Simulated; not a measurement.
**Ti3Si2: a trial structure relaxed**

Aim: relax a trial structure of Ti3Si2 and see where it ends.

Method: DFT PBE, scalar-relativistic, plane waves, PAW.

3 further runs of the same task are left out: 2 that didn't finish, 1 set aside as unsound or not needed.

## 1. The system as given

The structure is trigonal, space group P-3m1 (No. 164). Conventional cell: a = 3.986 Å, b = 3.986 Å, c = 6.302 Å, α = 90.00°, β = 90.00°, γ = 120.00°. Ti (site symmetry 3m) has 4 Si at 2.45 to 2.49 Å in its first shell of neighbours. Ti (site symmetry -3m) has 6 Si at 2.74 Å in its first shell of neighbours. Si (site symmetry 3m) is surrounded by 7 Ti at 2.45 to 2.74 Å.

As a file:

```cif
data_structure
_symmetry_space_group_name_H-M 'P 1'
_symmetry_Int_Tables_number 1
_cell_length_a 3.9859
_cell_length_b 3.9859
_cell_length_c 6.3015
_cell_angle_alpha 90.000
_cell_angle_beta 90.000
_cell_angle_gamma 120.000
_cell_volume 86.70
loop_
_atom_site_label
_atom_site_type_symbol
_atom_site_fract_x
_atom_site_fract_y
_atom_site_fract_z
_atom_site_occupancy
Ti1 Ti 0.33333 0.66667 0.63000 1
Ti2 Ti 0.66667 0.33333 0.37000 1
Ti3 Ti 0.00000 0.00000 0.00000 1
Si1 Si 0.33333 0.66667 0.23500 1
Si2 Si 0.66667 0.33333 0.76500 1
```

The cell is invented: species swapped into a database cell of Mg3Sb2 (P-3m1, No. 164), with Ti on the Mg sites and Si on the Sb sites. Lengths come from tabulated atomic sizes and are only a guess.

## 2. Probe: one point on a coarse mesh

input.yaml reads:

```yaml
crystal:
  lattice:
    - [3.98586572, 0.0, 0.0]
    - [-1.99293286, 3.45186097, 0.0]
    - [0.0, 0.0, 6.3015292]
  atoms:
    - { symbol: Ti, position: [0.33333333, 0.66666667, 0.63] }
    - { symbol: Ti, position: [0.66666667, 0.33333333, 0.37] }
    - { symbol: Ti, position: [0.0, 0.0, 0.0] }
    - { symbol: Si, position: [0.33333333, 0.66666667, 0.235] }
    - { symbol: Si, position: [0.66666667, 0.33333333, 0.765] }
basis:
  ecutwfc: 420
kpoints:
  mp_grid: { grid: [6, 6, 4] }
hamiltonian:
  xc: pbe
scf:
  occupations: { method: gaussian, width: 0.1 }
  lower_state_search: "off"
output:
  forces: true
  stress: true
  eigenvalues: true
```

Launch:

```
$ dft run input.yaml --threads 1 --pin off --max-ram 2560MiB --backend cpu --events-out ev --progress --plain --runs-dir out
```

Standard output, cut to the lines that bear on the results:

```text
[...]
SCF converged after 7 iterations
Free energy (F): -8771.750141 eV
[...]
E sigma→0 (E₀):  -8771.729754 eV
Entropy (-TS):   -0.040773 eV (-8.155 meV/atom)
Fermi energy:    10.760036 eV
[...]
--- Forces (eV/Å), atoms counted from 1 ---
  atom   1  Ti    -0.00000000     0.00000000     1.33446526
  atom   2  Ti     0.00000000    -0.00000000    -1.33446526
  atom   3  Ti    -0.00000000     0.00000000     0.00000000
  atom   4  Si     0.00000000    -0.00000000    -2.10214610
  atom   5  Si     0.00000000     0.00000000     2.10214610
[...]
--- Stress (GPa, compression-positive) ---
        2.172201       0.000000       0.000000
        0.000000       2.172201      -0.000000
        0.000000      -0.000000       7.139871
  P = ⅓ Tr σ = 3.8281 GPa (38.281 kbar)
--- Band table (eV; the first three rows and the last of 24) ---
  k-point 0: bands = ["-46.3295", "-45.6899", "-45.6012", "-22.5742", "-22.5742", "-22.5436", "-22.0642", "-22.0642", "-22.0060", "-21.8788", "-21.8788", "-21.8264", "1.4319", "3.5368", "6.6295", "8.8995", "8.8995", "9.0610", "9.0610", "9.7167", "10.0961", "10.0961", "11.7227", "11.8740", [...]
[...]
```

Run time: 5.3 s. Hardware: 1 thread of Intel Xeon at 2.50GHz (Skylake/Cascade Lake), shared host; peak memory 0.38 GiB.

From the probe: pressure 3.8 GPa, largest force 2.10 eV/Å, gap on this mesh none (metal). A cheap, loose relaxation comes first.

## 3. Coarse relaxation

Changes to input.yaml since step 2:

```diff
@@ -24 +24,6 @@
   eigenvalues: true
+relax:
+  adjacent_minimum: "off"
+  f_tol: 0.04
+  max_steps: 70
+  cell: { stress_tol: 0.4 }
```

Launch:

```
$ dft run input.yaml --threads 1 --pin off --max-ram 2560MiB --backend cpu --events-out ev --progress --plain --runs-dir out
```

Standard output:

```text
Warning: RAYON_NUM_THREADS=1 ignored (pool sized by the plan → 1); use --threads N
Engine: dft, x86_64-unknown-linux-gnu
Pseudopotentials: kind: paw
Pseudopotential: Ti, paw, valence charge 12, recommended cutoff 420 eV (normal), Ti.paw
Pseudopotential: Si, paw, valence charge 4, recommended cutoff 420 eV (normal), Si.paw
Functional definition: PBE
  parameter kappa = 0.804
  parameter beta = 0.06672455060314922
  exchange = pbe_x(kappa = kappa, mu = beta*pi^2/3)
  correlation = pbe_c(beta = beta)
Crystal: 5 atoms, lattice volume = 86.701 Å³
Basis set: ecut = 420 eV, 1713 PW (Γ), exchange–correlation on 54×54×90 points (8 copies of the dense FFT grid, shifted against one another)
Bands: 27, of which v1, the nominal top of the filled ones, is band 22 counted from 1 (21 counted from 0)
Symmetry: 12 space group operations
Space group: P-3m1 (ITA 164), of the structure as read, at distance tolerance 4.4e-5 Å
k-points: 24 of 144
Non-local potential: Ti, projectors of the file, l = 0: 3, l = 1: 2, l = 2: 3, l = 3: 1
Non-local potential: Si, projectors of the file, l = 0: 2, l = 1: 2, l = 2: 2
PAW form: soft (Blöchl's): semilocal exchange-correlation on the pseudo side does not see the compensation charge
PAW one-centre angular grid: Ti, 590 points (default); XC on 64 Gauss nodes
PAW one-centre angular grid: Si, 110 points (default); XC on 64 Gauss nodes
Initial density: superposition of atomic densities (neutral atoms: chi_scale 0, normalization atom), corrected by the library's trained network
Initial wavefunctions: pseudopotential atomic-orbital guess
Functional: x = pbe(κ = 0.804, μ = 0.2195149727645171), c = pbe(β = 0.06672455060314922)
SCF iter   1: F=—  HF=-8771.752190 eV  |F-HF|=—  |Δ(HF+E_count)|=         —  Δρ=4.15e-3  dr2=1.96e-2  ethr=1.77e-3  ⟨swp⟩=5.2  Hψ=2757  notcnv=0
preconditioner: auto → Kerker (q_TF=auto, 2.437 Å⁻¹)  [metal: Δε(μ)=0.017 eV  Ē_g=3.989 eV  σ=0.100 eV  W_gap=0.09  n_scr=22 (ndim 8)  ℏωp=17.8 eV  f_vac=0.000  D(μ)=8.14/eV (n_scr^D=98)]
SCF iter   2: F=—  HF=-8771.750105 eV  |F-HF|=—  |Δ(HF+E_count)|=   2.08e-3  Δρ=1.84e-3  dr2=3.14e-3  ethr=4.46e-5  ⟨swp⟩=1.2  Hψ=846  notcnv=0  defer=1
SCF iter   3: F=—  HF=-8771.750092 eV  |F-HF|=—  |Δ(HF+E_count)|=   1.27e-5  Δρ=5.22e-4  dr2=2.60e-4  ethr=7.14e-6  ⟨swp⟩=2.0  Hψ=766  notcnv=0  defer=1
SCF iter   4: F=—  HF=-8771.750101 eV  |F-HF|=—  |Δ(HF+E_count)|=   8.92e-6  Δρ=1.34e-4  dr2=1.95e-5  ethr=5.90e-7  ⟨swp⟩=2.0  Hψ=830  notcnv=0  defer=1
SCF iter   5: F=—  HF=-8771.750141 eV  |F-HF|=—  |Δ(HF+E_count)|=   3.94e-5  Δρ=4.64e-5  dr2=2.24e-6  ethr=4.43e-8  ⟨swp⟩=2.1  Hψ=898  notcnv=0  defer=1
SCF iter   6: F=—  HF=-8771.750141 eV  |F-HF|=—  |Δ(HF+E_count)|=   1.08e-7  Δρ=1.03e-5  dr2=1.25e-7  ethr=5.10e-9  ⟨swp⟩=2.1  Hψ=893  notcnv=0  defer=1
SCF iter   7: F=-8771.750141 eV  HF=-8771.750141 eV  |F-HF|=4.13e-9  |Δ(HF+E_count)|=   2.53e-8  Δρ=3.13e-6  dr2=1.20e-8  ethr=2.27e-10  ⟨swp⟩=5.8  Hψ=2336  notcnv=0
SCF 1 converged in 7 iterations: F = -8771.750141 eV  dr2 = 1.20e-8
relax step   1: F+E_penalty+E_count = -8771.75014066 eV  Δ(F+E_penalty+E_count) = +0.000e0 eV  max|allowed force component| = 2.102e0 eV/Å  Δτ_max = 0.0000 Å  P = +3.828 GPa  Ω = 86.701 Å³  (7 SCF iters, dr2 threshold 1.00e-7 eV, accepted)
Crystal: 5 atoms, lattice volume = 84.460 Å³
Basis set: ecut = 420 eV, 1665 PW (Γ), exchange–correlation on 54×54×90 points (8 copies of the dense FFT grid, shifted against one another)
Initial density: handed on by an earlier stage of this run
Initial wavefunctions: those handed on with the density
SCF iter   1: F=—  HF=-8772.660354 eV  |F-HF|=—  |Δ(HF+E_count)|=         —  Δρ=5.19e-2  dr2=7.28e0  ethr=3.10e-3  ⟨swp⟩=8.2  Hψ=2959  notcnv=0
preconditioner: auto → Kerker (q_TF=auto, 2.447 Å⁻¹)  [metal: Δε(μ)=0.032 eV  Ē_g=4.121 eV  σ=0.100 eV  W_gap=0.18  n_scr=22 (ndim 8)  ℏωp=18.1 eV  f_vac=0.000  D(μ)=8.06/eV (n_scr^D=96)]
SCF iter   2: F=—  HF=-8772.332970 eV  |F-HF|=—  |Δ(HF+E_count)|=   3.27e-1  Δρ=2.25e-2  dr2=1.58e0  ethr=3.10e-3  ⟨swp⟩=2.4  Hψ=946  notcnv=0  defer=3
SCF iter   3: F=—  HF=-8772.224782 eV  |F-HF|=—  |Δ(HF+E_count)|=   1.08e-1  Δρ=4.03e-3  dr2=3.98e-2  ethr=3.10e-3  ⟨swp⟩=2.0  Hψ=819  notcnv=0  defer=3
SCF iter   4: F=—  HF=-8772.222842 eV  |F-HF|=—  |Δ(HF+E_count)|=   1.94e-3  Δρ=1.23e-3  dr2=1.27e-3  ethr=9.05e-5  ⟨swp⟩=2.0  Hψ=875  notcnv=0  defer=3
SCF iter   5: F=—  HF=-8772.222772 eV  |F-HF|=—  |Δ(HF+E_count)|=   6.97e-5  Δρ=4.00e-4  dr2=1.74e-4  ethr=2.89e-6  ⟨swp⟩=2.3  Hψ=974  notcnv=0  defer=3
SCF iter   6: F=—  HF=-8772.222792 eV  |F-HF|=—  |Δ(HF+E_count)|=   2.01e-5  Δρ=1.30e-4  dr2=2.97e-5  ethr=3.96e-7  ⟨swp⟩=2.0  Hψ=823  notcnv=0  defer=3
SCF iter   7: F=—  HF=-8772.222787 eV  |F-HF|=—  |Δ(HF+E_count)|=   4.84e-6  Δρ=5.05e-5  dr2=4.15e-6  ethr=6.74e-8  ⟨swp⟩=2.0  Hψ=836  notcnv=0  defer=3
SCF iter   8: F=-8772.222787 eV  HF=-8772.222787 eV  |F-HF|=1.01e-8  |Δ(HF+E_count)|=   3.12e-7  Δρ=1.22e-5  dr2=1.35e-7  ethr=1.14e-9  ⟨swp⟩=5.0  Hψ=2903  notcnv=0
SCF 2 converged in 8 iterations: F = -8772.222787 eV  dr2 = 1.35e-7
relax step   2: F+E_penalty+E_count = -8772.22278690 eV  Δ(F+E_penalty+E_count) = -4.726e-1 eV  max|allowed force component| = 2.452e-1 eV/Å  Δτ_max = 0.1897 Å  P = +2.384 GPa  Ω = 84.460 Å³  energy of the carried Pulay correction = +2.835e-4 eV  (8 SCF iters, dr2 threshold 5.00e-7 eV, accepted)
Crystal: 5 atoms, lattice volume = 85.093 Å³
Basis set: ecut = 420 eV, 1663 PW (Γ), exchange–correlation on 54×54×90 points (8 copies of the dense FFT grid, shifted against one another)
iter 1 solved again at ethr=6.04e-5 eV; its pass at ethr=3.10e-3 eV (dr2=2.66e-2 eV) is discarded
SCF iter   1: F=—  HF=-8772.240889 eV  |F-HF|=—  |Δ(HF+E_count)|=         —  Δρ=3.30e-3  dr2=2.64e-2  ethr=6.04e-5  ⟨swp⟩=1.0  Hψ=3631  notcnv=0
preconditioner: auto → Kerker (q_TF=auto, 2.444 Å⁻¹)  [metal: Δε(μ)=0.015 eV  Ē_g=4.083 eV  σ=0.100 eV  W_gap=0.09  n_scr=22 (ndim 8)  ℏωp=18.0 eV  f_vac=0.000  D(μ)=8.18/eV (n_scr^D=108)]
SCF iter   2: F=—  HF=-8772.239240 eV  |F-HF|=—  |Δ(HF+E_count)|=   1.65e-3  Δρ=1.10e-3  dr2=3.28e-3  ethr=6.00e-5  ⟨swp⟩=1.4  Hψ=658  notcnv=0
SCF iter   3: F=—  HF=-8772.238989 eV  |F-HF|=—  |Δ(HF+E_count)|=   2.51e-4  Δρ=3.16e-4  dr2=1.23e-4  ethr=7.46e-6  ⟨swp⟩=1.5  Hψ=667  notcnv=0
SCF iter   4: F=—  HF=-8772.239019 eV  |F-HF|=—  |Δ(HF+E_count)|=   3.00e-5  Δρ=9.86e-5  dr2=7.71e-6  ethr=2.79e-7  ⟨swp⟩=2.0  Hψ=841  notcnv=0
iter 5 did not close the SCF: its close was put off for the readings that it lacked (scf_convergence_deferred on its scf_iter line)
SCF iter   5: F=-8772.239018 eV  HF=-8772.239018 eV  |F-HF|=6.39e-8  |Δ(HF+E_count)|=   7.50e-7  Δρ=2.42e-5  dr2=4.23e-7  ethr=1.75e-8  ⟨swp⟩=2.6  Hψ=1100  notcnv=0
SCF iter   6: F=-8772.239018 eV  HF=-8772.239018 eV  |F-HF|=6.08e-8  |Δ(HF+E_count)|=   6.09e-8  Δρ=7.91e-6  dr2=8.15e-8  ethr=9.60e-10  ⟨swp⟩=3.3  Hψ=2305  notcnv=0
SCF 3 converged in 6 iterations: F = -8772.239018 eV  dr2 = 8.15e-8
relax step   3: F+E_penalty+E_count = -8772.23901819 eV  Δ(F+E_penalty+E_count) = -1.623e-2 eV  max|allowed force component| = 8.591e-2 eV/Å  Δτ_max = 0.0171 Å  P = +1.116 GPa  Ω = 85.093 Å³  energy of the carried Pulay correction = +2.027e-4 eV  (6 SCF iters, dr2 threshold 5.00e-7 eV, accepted)
[... 12 lines left out ...]
relax step   4: F+E_penalty+E_count = -8772.31077997 eV  Δ(F+E_penalty+E_count) = -7.176e-2 eV  max|allowed force component| = 2.047e-1 eV/Å  Δτ_max = 0.0550 Å  P = -1.765 GPa  Ω = 86.172 Å³  energy of the carried Pulay correction = +6.618e-5 eV  (7 SCF iters, dr2 threshold 5.00e-7 eV, accepted)
[... 13 lines left out ...]
relax step   5: F+E_penalty+E_count = -8772.40231198 eV  Δ(F+E_penalty+E_count) = -9.153e-2 eV  max|allowed force component| = 5.167e-1 eV/Å  Δτ_max = 0.0760 Å  P = -2.564 GPa  Ω = 86.026 Å³  energy of the carried Pulay correction = +8.451e-5 eV  (8 SCF iters, dr2 threshold 5.00e-7 eV, accepted)
[... 12 lines left out ...]
relax step   6: F+E_penalty+E_count = -8772.44531579 eV  Δ(F+E_penalty+E_count) = -4.300e-2 eV  max|allowed force component| = 4.073e-1 eV/Å  Δτ_max = 0.0102 Å  P = -0.516 GPa  Ω = 84.262 Å³  energy of the carried Pulay correction = +3.089e-4 eV  (7 SCF iters, dr2 threshold 5.00e-7 eV, accepted)
[... 10 lines left out ...]
relax step   7: F+E_penalty+E_count = -8772.46961152 eV  Δ(F+E_penalty+E_count) = -2.430e-2 eV  max|allowed force component| = 6.863e-2 eV/Å  Δτ_max = 0.0568 Å  P = -0.051 GPa  Ω = 84.256 Å³  energy of the carried Pulay correction = +3.097e-4 eV  (6 SCF iters, dr2 threshold 5.00e-7 eV, accepted)
[... 10 lines left out ...]
relax step   8: F+E_penalty+E_count = -8772.47220827 eV  Δ(F+E_penalty+E_count) = -2.597e-3 eV  max|allowed force component| = 2.011e-2 eV/Å  Δτ_max = 0.0207 Å  P = +0.076 GPa  Ω = 84.381 Å³  energy of the carried Pulay correction = +2.936e-4 eV  (6 SCF iters, dr2 threshold 2.94e-7 eV, accepted)
Basis set: ecut = 420 eV, 1631 PW (Γ), exchange–correlation on 60×60×72 points (8 copies of the dense FFT grid, shifted against one another)
Initial wavefunctions: pseudopotential atomic-orbital guess (no wavefunctions were taken with the density)
iter 1 solved again at ethr=1.09e-7 eV; its pass at ethr=3.10e-3 eV (dr2=4.78e-5 eV) is discarded
SCF iter   1: F=—  HF=-8772.473780 eV  |F-HF|=—  |Δ(HF+E_count)|=         —  Δρ=3.44e-4  dr2=3.91e-6  ethr=1.09e-7  ⟨swp⟩=3.9  Hψ=4557  notcnv=0
preconditioner: auto → Kerker (q_TF=auto, 2.448 Å⁻¹)  [metal: Δε(μ)=0.013 eV  Ē_g=4.194 eV  σ=0.100 eV  W_gap=0.07  n_scr=22 (ndim 8)  ℏωp=18.1 eV  f_vac=0.000  D(μ)=4.85/eV (n_scr^D=52)]
SCF iter   2: F=—  HF=-8772.474042 eV  |F-HF|=—  |Δ(HF+E_count)|=   2.62e-4  Δρ=1.78e-4  dr2=1.87e-6  ethr=8.88e-9  ⟨swp⟩=2.2  Hψ=1119  notcnv=0
SCF iter   3: F=—  HF=-8772.474120 eV  |F-HF|=—  |Δ(HF+E_count)|=   7.81e-5  Δρ=2.28e-5  dr2=9.41e-8  ethr=4.26e-9  ⟨swp⟩=2.0  Hψ=869  notcnv=0
SCF iter   4: F=—  HF=-8772.474121 eV  |F-HF|=—  |Δ(HF+E_count)|=   9.06e-7  Δρ=3.05e-6  dr2=5.18e-9  ethr=2.14e-10  ⟨swp⟩=2.0  Hψ=1107  notcnv=0
iter 5 did not close the SCF: its close was put off for the readings that it lacked (scf_convergence_deferred on its scf_iter line)
SCF iter   5: F=-8772.474121 eV  HF=-8772.474121 eV  |F-HF|=1.98e-10  |Δ(HF+E_count)|=   5.62e-9  Δρ=6.18e-7  dr2=3.78e-10  ethr=1.18e-11  ⟨swp⟩=2.0  Hψ=890  notcnv=0
SCF iter   6: F=-8772.474121 eV  HF=-8772.474121 eV  |F-HF|=3.64e-12  |Δ(HF+E_count)|=  2.75e-10  Δρ=2.03e-7  dr2=6.39e-11  ethr=1.00e-12  ⟨swp⟩=2.0  Hψ=1986  notcnv=0
SCF 9 converged in 6 iterations: F = -8772.474121 eV  dr2 = 6.39e-11
relax step   9: F+E_penalty+E_count = -8772.47412092 eV  Δ(F+E_penalty+E_count) = -1.913e-3 eV  max|allowed force component| = 2.025e-2 eV/Å  Δτ_max = 0.0000 Å  P = +0.154 GPa  Ω = 84.381 Å³  stress off target by 2.26e-1 GPa  SCF on the basis re-selected at this cell (its energy is not comparable with the rows above)  (6 SCF iters)
basis re-selected at this cell: Δ(F+E_penalty+E_count) = -1.913e-3 eV, ΔP = +0.078 GPa vs the last step (what re-selecting the basis moved, of the pressure what is left beyond the Pulay correction that the steps carried, after the strain that the cell walked since its last selection, with what the two solves' SCF thresholds leave and, on support functions, any second-order correction that the steps lacked; it is no measure of the basis error at this ecutwfc). The dense FFT grid was sized anew with the basis: this SCF ran on 30×30×36 points, the steps before it on 27×27×45, so part of this shift can come from that change (see relax.cell in the input reference). This SCF's stress stands 2.26e-1 GPa from its target on what of the cell is left free (relax.cell.stress_tol is 4.00e-1 GPa) and its largest allowed force component is 2.02e-2 eV/Å (relax.f_tol is 4.00e-2 eV/Å): within both
SCF converged after 6 iterations
Free energy (F): -8772.474121 eV
Harris-Foulkes:  -8772.474121 eV  (|F-HF|=3.64e-12)
Internal energy: -8772.449862 eV  (E = F + TS)
E sigma→0 (E₀):  -8772.461991 eV
Entropy (-TS):   -0.024259 eV (-4.852 meV/atom)
Fermi energy:    11.534619 eV
--- Per-component energies (eV) ---
  E_band       = -494.868528
  E_kinetic    = 901.704640
  E_local      = -2969.009460  (includes V_loc(G=0)·N_el)
  E_nonlocal   = 77.681939
  E_hartree    = 1237.847320
  E_xc         = -405.105449
  E_vxc        = -462.441448  (∫ρ·V_xc dr)
  E_paw        = -4169.088382  (= ΣΔE_a)
  E_vpaw       = -518.499079  (= ΣTr[D̂ρ^β])
  E_aug_tail   = 0.000380  (compensation charges beyond the density's cutoff)
  E_ewald      = -3446.480850
  E_smearing   = -0.024259  (= −TS)
  E_closure    = 0.000000  (closes the sum)
  Σ components = -8772.474121   (vs F -8772.474121, Δ=0.00e0)
--- Forces (eV/Å), atoms counted from 1 ---
  atom   1  Ti     0.00000000    -0.00000000     0.02024743
  atom   2  Ti     0.00000000     0.00000000    -0.02024743
  atom   3  Ti     0.00000000     0.00000000     0.00000000
  atom   4  Si     0.00000000    -0.00000000     0.01387284
  atom   5  Si     0.00000000     0.00000000    -0.01387284
  max |Σ_I F_I| component: 0.00e0 eV/Å
--- Stress (GPa, compression-positive) ---
        0.225822       0.000000       0.000000
        0.000000       0.225822       0.000000
        0.000000       0.000000       0.010189
  P = ⅓ Tr σ = 0.1539 GPa (1.539 kbar)
--- Band table (eV; the first three rows and the last of 24) ---
  k-point 0: bands = ["-45.2960", "-45.2400", "-45.2385", "-21.6085", "-21.6085", "-21.5917", "-21.5915", "-21.5877", "-21.5877", "-21.4579", "-21.4579", "-21.4358", "1.3296", "4.7785", "7.5091", "8.3638", "8.3638", "9.8145", "9.8145", "10.1868", "10.1868", "12.4136", "12.5022", "12.6974", "12.6974", "12.9332", "12.9332"]
  k-point 1: bands = ["-45.2912", "-45.2572", "-45.2260", "-21.6317", "-21.6317", "-21.6205", "-21.5516", "-21.5516", "-21.5477", "-21.4708", "-21.4708", "-21.4522", "1.5830", "4.2898", "7.7091", "8.1876", "8.1876", "9.8269", "9.8269", "10.4959", "10.4959", "11.4887", "12.2778", "12.2778", "12.7426", "13.3848", "13.3848"]
  k-point 2: bands = ["-45.2819", "-45.2714", "-45.2212", "-21.6428", "-21.6428", "-21.6304", "-21.5076", "-21.5076", "-21.5053", "-21.5037", "-21.5037", "-21.4860", "1.9452", "3.7070", "8.0198", "8.0478", "8.0478", "9.8394", "9.8394", "10.7154", "10.7301", "10.7301", "12.4116", "12.4116", "12.9377", "12.9377", "12.9803"]
  k-point 23: bands = ["-45.2623", "-45.2553", "-45.2553", "-21.6997", "-21.6997", "-21.6762", "-21.4986", "-21.4891", "-21.4891", "-21.4789", "-21.4789", "-21.4619", "3.9094", "3.9094", "7.2715", "7.2715", "7.2990", "9.4118", "10.1992", "10.1992", "11.4320", "11.4320", "11.5222", "11.7664", "11.8779", "12.8106", "12.8106"]
--- Relaxed structure (8 steps of the walk, 8 accepted, 1 SCFs on fresh bases) ---
  F+E_penalty+E_count = -8772.47412092 eV   max|allowed force component| = 2.025e-2 eV/Å   (the final SCF, on the basis selected at the relaxed cell)
  cell:  # Å, volume = 84.3808 Å³
    - [4.272878021481188, -9.250189849048479e-33, -6.012677769989241e-33]
    - [-2.136439010740594, 3.7004209138748987, 4.02773038204295e-34]
    - [-9.50585574055601e-33, -4.752927870278005e-33, 5.336692387385256]
  atoms:
    - { symbol: Ti, position: [0.3333333333333333, 0.6666666666666666, 0.672823060899908] }
    - { symbol: Ti, position: [0.6666666666666666, 0.3333333333333333, 0.32717693910009193] }
    - { symbol: Ti, position: [7.455760671444386e-34, -2.406579494213914e-33, -1.1011444498118375e-19] }
    - { symbol: Si, position: [0.3333333333333333, 0.6666666666666666, 0.19428113301381306] }
    - { symbol: Si, position: [0.6666666666666666, 0.3333333333333333, 0.8057188669861869] }
```

It took 65 s on 1 thread of Intel Xeon at 2.50GHz (Skylake/Cascade Lake), shared host; peak memory 0.4 GiB.

Relaxation path:

| step | energy from step 1 (eV/cell) | largest force component (eV/Å) | pressure (GPa) | volume (Å³) |
| --- | --- | --- | --- | --- |
| 1 | 0.0000 | 2.1021 | 3.83 | 86.70 |
| 2 | -0.4726 | 0.2452 | 2.38 | 84.46 |
| 3 | -0.4889 | 0.0859 | 1.12 | 85.09 |
| 4 | -0.5606 | 0.2047 | -1.77 | 86.17 |
| 5 | -0.6522 | 0.5167 | -2.56 | 86.03 |
| 6 | -0.6952 | 0.4073 | -0.52 | 84.26 |
| 7 | -0.7195 | 0.0686 | -0.05 | 84.26 |
| 8 | -0.7221 | 0.0201 | 0.08 | 84.38 |
| 9 | -0.7240 | 0.0202 | 0.15 | 84.38 |

Step 1 is the start. Step 9 repeats the geometry before it on a plane-wave basis chosen anew for that cell, so its energy need not be comparable with the rows above.

|  | before | after | change |
| --- | --- | --- | --- |
| a (Å) | 3.986 | 4.273 | +7.2 % |
| b (Å) | 3.986 | 4.273 | +7.2 % |
| c (Å) | 6.302 | 5.337 | -15.3 % |
| volume (Å³/atom) | 17.34 | 16.88 | -2.7 % |
| shortest distance (Å) | 2.453 | 2.554 | +4.1 % |
| space group (0.01 Å) | P-3m1 | P-3m1 | same |

The run keeps the 12 symmetry operations of the start, so it could not have lowered the symmetry.

## 4. Spin check on a coarse mesh

input.yaml reads:

```yaml
crystal:
  lattice:
    - [4.2728780215, 0.0, 0.0]
    - [-2.1364390107, 3.7004209139, 0.0]
    - [0.0, 0.0, 5.3366923874]
  atoms:
    - { symbol: Ti, position: [0.3333333333, 0.6666666667, 0.6728230609], spin: 1.0 }
    - { symbol: Ti, position: [0.6666666667, 0.3333333333, 0.3271769391], spin: 1.0 }
    - { symbol: Ti, position: [0.0, 0.0, 0.0], spin: 1.0 }
    - { symbol: Si, position: [0.3333333333, 0.6666666667, 0.194281133] }
    - { symbol: Si, position: [0.6666666667, 0.3333333333, 0.805718867] }
basis:
  ecutwfc: 420
kpoints:
  mp_grid: { grid: [6, 6, 4] }
hamiltonian:
  xc: pbe
scf:
  occupations: { method: gaussian, width: 0.1 }
  lower_state_search: "off"
output:
  forces: true
  stress: true
  eigenvalues: true
  populations: true
magnetization:
  spin_polarized: true
```

Launch:

```
$ dft run input.yaml --threads 1 --pin off --max-ram 2560MiB --backend cpu --events-out ev --progress --plain --runs-dir out
```

Standard output, cut to the lines that bear on the results:

```text
[...]
SCF converged after 19 iterations
Magnetization: 0.0000 μB (22.0000 up, 22.0000 down)
Absolute magnetization: 0.0000 μB (∫|ρ↑−ρ↓|, with the PAW one-centre terms)
Spin contamination: 0.0000 ħ² per cell (⟨S²⟩ above its minimum at these occupations)
[...]
        0.000000       0.225817       0.000000
        0.000000       0.000000       0.010203
  P = ⅓ Tr σ = 0.1539 GPa (1.539 kbar)
--- Band table (eV; the first three rows and the last of 48) ---
[...]
--- Löwdin populations: 5 sites ---
  site symbol       q [e]    m [muB]
     0     Ti     11.4621    -0.0000
     1     Ti     11.4621    -0.0000
     2     Ti     11.5033     0.0000
     3     Si      4.6190    -0.0000
     4     Si      4.6190    -0.0000
  spilling = 0.007602 (of n_electrons = 44.000000)
```

Wall time 22 s (1 thread of Intel Xeon at 2.50GHz (Skylake/Cascade Lake), shared host); peak memory 0.44 GiB.

Per atom:

| atom | Löwdin electrons |
| --- | --- |
| Ti1 | 11.46 |
| Ti2 | 11.46 |
| Ti3 | 11.50 |
| Si4 | 4.62 |
| Si5 | 4.62 |

The Löwdin counts miss 0.33 of the 44 electrons, which the atomic orbitals do not span, so they are no charges.

The same cell is solved with trial moments on Ti. The largest site moment that stays is 0.00 μB and the cell's total 0.00 μB. The workflow keeps spin only above 0.25 μB on a site, so the next run goes without spin.

[end of part 1 of 2]
